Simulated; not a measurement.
**In3PbS4: one candidate structure**

Where does In3PbS4 go from the start given, VCu3S4 type (P-43m, No. 215)?

Computed with an electronic-structure code (DFT PBE, scalar-relativistic, plane waves, PAW, unless a step's input says otherwise).

## (1) Starting point

It takes space group P-43m (No. 215, cubic). Conventional cell: a = 5.997 Å, b = 5.997 Å, c = 5.997 Å, α = 90.00°, β = 90.00°, γ = 90.00°. In (site symmetry -42m) is surrounded by 4 S at 2.55 Å. Around Pb (site symmetry -43m) lie 4 S at 2.44 Å. S (site symmetry 3m) is surrounded by 1 Pb at 2.44 Å and 3 In at 2.55 Å.

As a file:

```
In Pb S
1.0
     5.99732    0.00000    0.00000
     0.00000    5.99732    0.00000
     0.00000    0.00000    5.99732
In Pb S
3 1 4
Direct
  0.50000 0.00000 0.00000
  0.00000 0.50000 0.00000
  0.00000 0.00000 0.50000
  0.00000 0.00000 0.00000
  0.23500 0.23500 0.23500
  0.23500 0.76500 0.76500
  0.76500 0.76500 0.23500
  0.76500 0.23500 0.76500
```

## (2) Quick check of gap, pressure and forces

input.yaml reads:

```yaml
crystal:
  lattice:
    - [5.9973201117, 0.0, 0.0]
    - [0.0, 5.9973201117, 0.0]
    - [0.0, 0.0, 5.9973201117]
  atoms:
    - { symbol: In, position: [0.5, 0.0, 0.0] }
    - { symbol: In, position: [0.0, 0.5, 0.0] }
    - { symbol: In, position: [0.0, 0.0, 0.5] }
    - { symbol: Pb, position: [0.0, 0.0, 0.0] }
    - { symbol: S, position: [0.235, 0.235, 0.235] }
    - { symbol: S, position: [0.235, 0.765, 0.765] }
    - { symbol: S, position: [0.765, 0.765, 0.235] }
    - { symbol: S, position: [0.765, 0.235, 0.765] }
basis:
  ecutwfc: 420
kpoints:
  mp_grid: { grid: [4, 4, 4] }
hamiltonian:
  xc: pbe
scf:
  occupations: { method: gaussian, width: 0.1 }
  lower_state_search: "off"
output:
  forces: true
  stress: true
  eigenvalues: true
```

The run is started by

```
dft run input.yaml --threads 1 --pin off --max-ram 2560MiB --backend cpu --events-out ev --progress --plain --runs-dir out
```

The program printed, cut to the lines that bear on the results:

```text
Warning: RAYON_NUM_THREADS=1 ignored (pool sized by the plan → 1); use --threads N
[...]
Pseudopotentials: kind: paw
Pseudopotential: In, paw, valence charge 13, recommended cutoff 420 eV (normal), In.paw
Pseudopotential: Pb, paw, valence charge 14, recommended cutoff 420 eV (normal), Pb.paw
Pseudopotential: S, paw, valence charge 6, recommended cutoff 420 eV (normal), S.paw
Functional definition: PBE
[...]
Crystal: 8 atoms, lattice volume = 215.711 Å³
Basis set: ecut = 420 eV, 4169 PW (Γ), exchange–correlation on 90×90×90 points (8 copies of the dense FFT grid, shifted against one another)
Bands: 47, of which v1, the nominal top of the filled ones, is band 39 counted from 1 (38 counted from 0)
Symmetry: 24 space group operations
[...]
Entropy (-TS):   -0.010832 eV (-1.354 meV/atom)
Fermi energy:    8.037682 eV
[...]
--- Forces (eV/Å), atoms counted from 1 ---
  atom   1  In    -0.00000000     0.00000000     0.00000000
  atom   2  In    -0.00000000     0.00000000    -0.00000000
  atom   3  In    -0.00000000     0.00000000     0.00000000
  atom   4  Pb     0.00000000     0.00000000    -0.00000000
  atom   5  S      2.57562388     2.57562388     2.57562388
  atom   6  S      2.57562388    -2.57562388    -2.57562388
  atom   7  S     -2.57562388    -2.57562388     2.57562388
  atom   8  S     -2.57562388     2.57562388    -2.57562388
[...]
--- Stress (GPa, compression-positive) ---
       22.443788       0.000000       0.000000
       -0.000000      22.443788      -0.000000
        0.000000      -0.000000      22.443788
  P = ⅓ Tr σ = 22.4438 GPa (224.438 kbar)
--- Band table (eV; the first three rows and the last of 10) ---
[...]
```

Wall time 8.8 s (1 thread of Intel Xeon Platinum 8259CL at 2.50GHz (Skylake/Cascade Lake), shared host); peak memory 0.49 GiB.

From the probe: pressure 22.4 GPa, largest force 4.46 eV/Å, gap on this mesh none (metal). Stress or forces are large, so a loose relaxation on a coarse mesh comes first.

(Continued in part 2 of 3.)
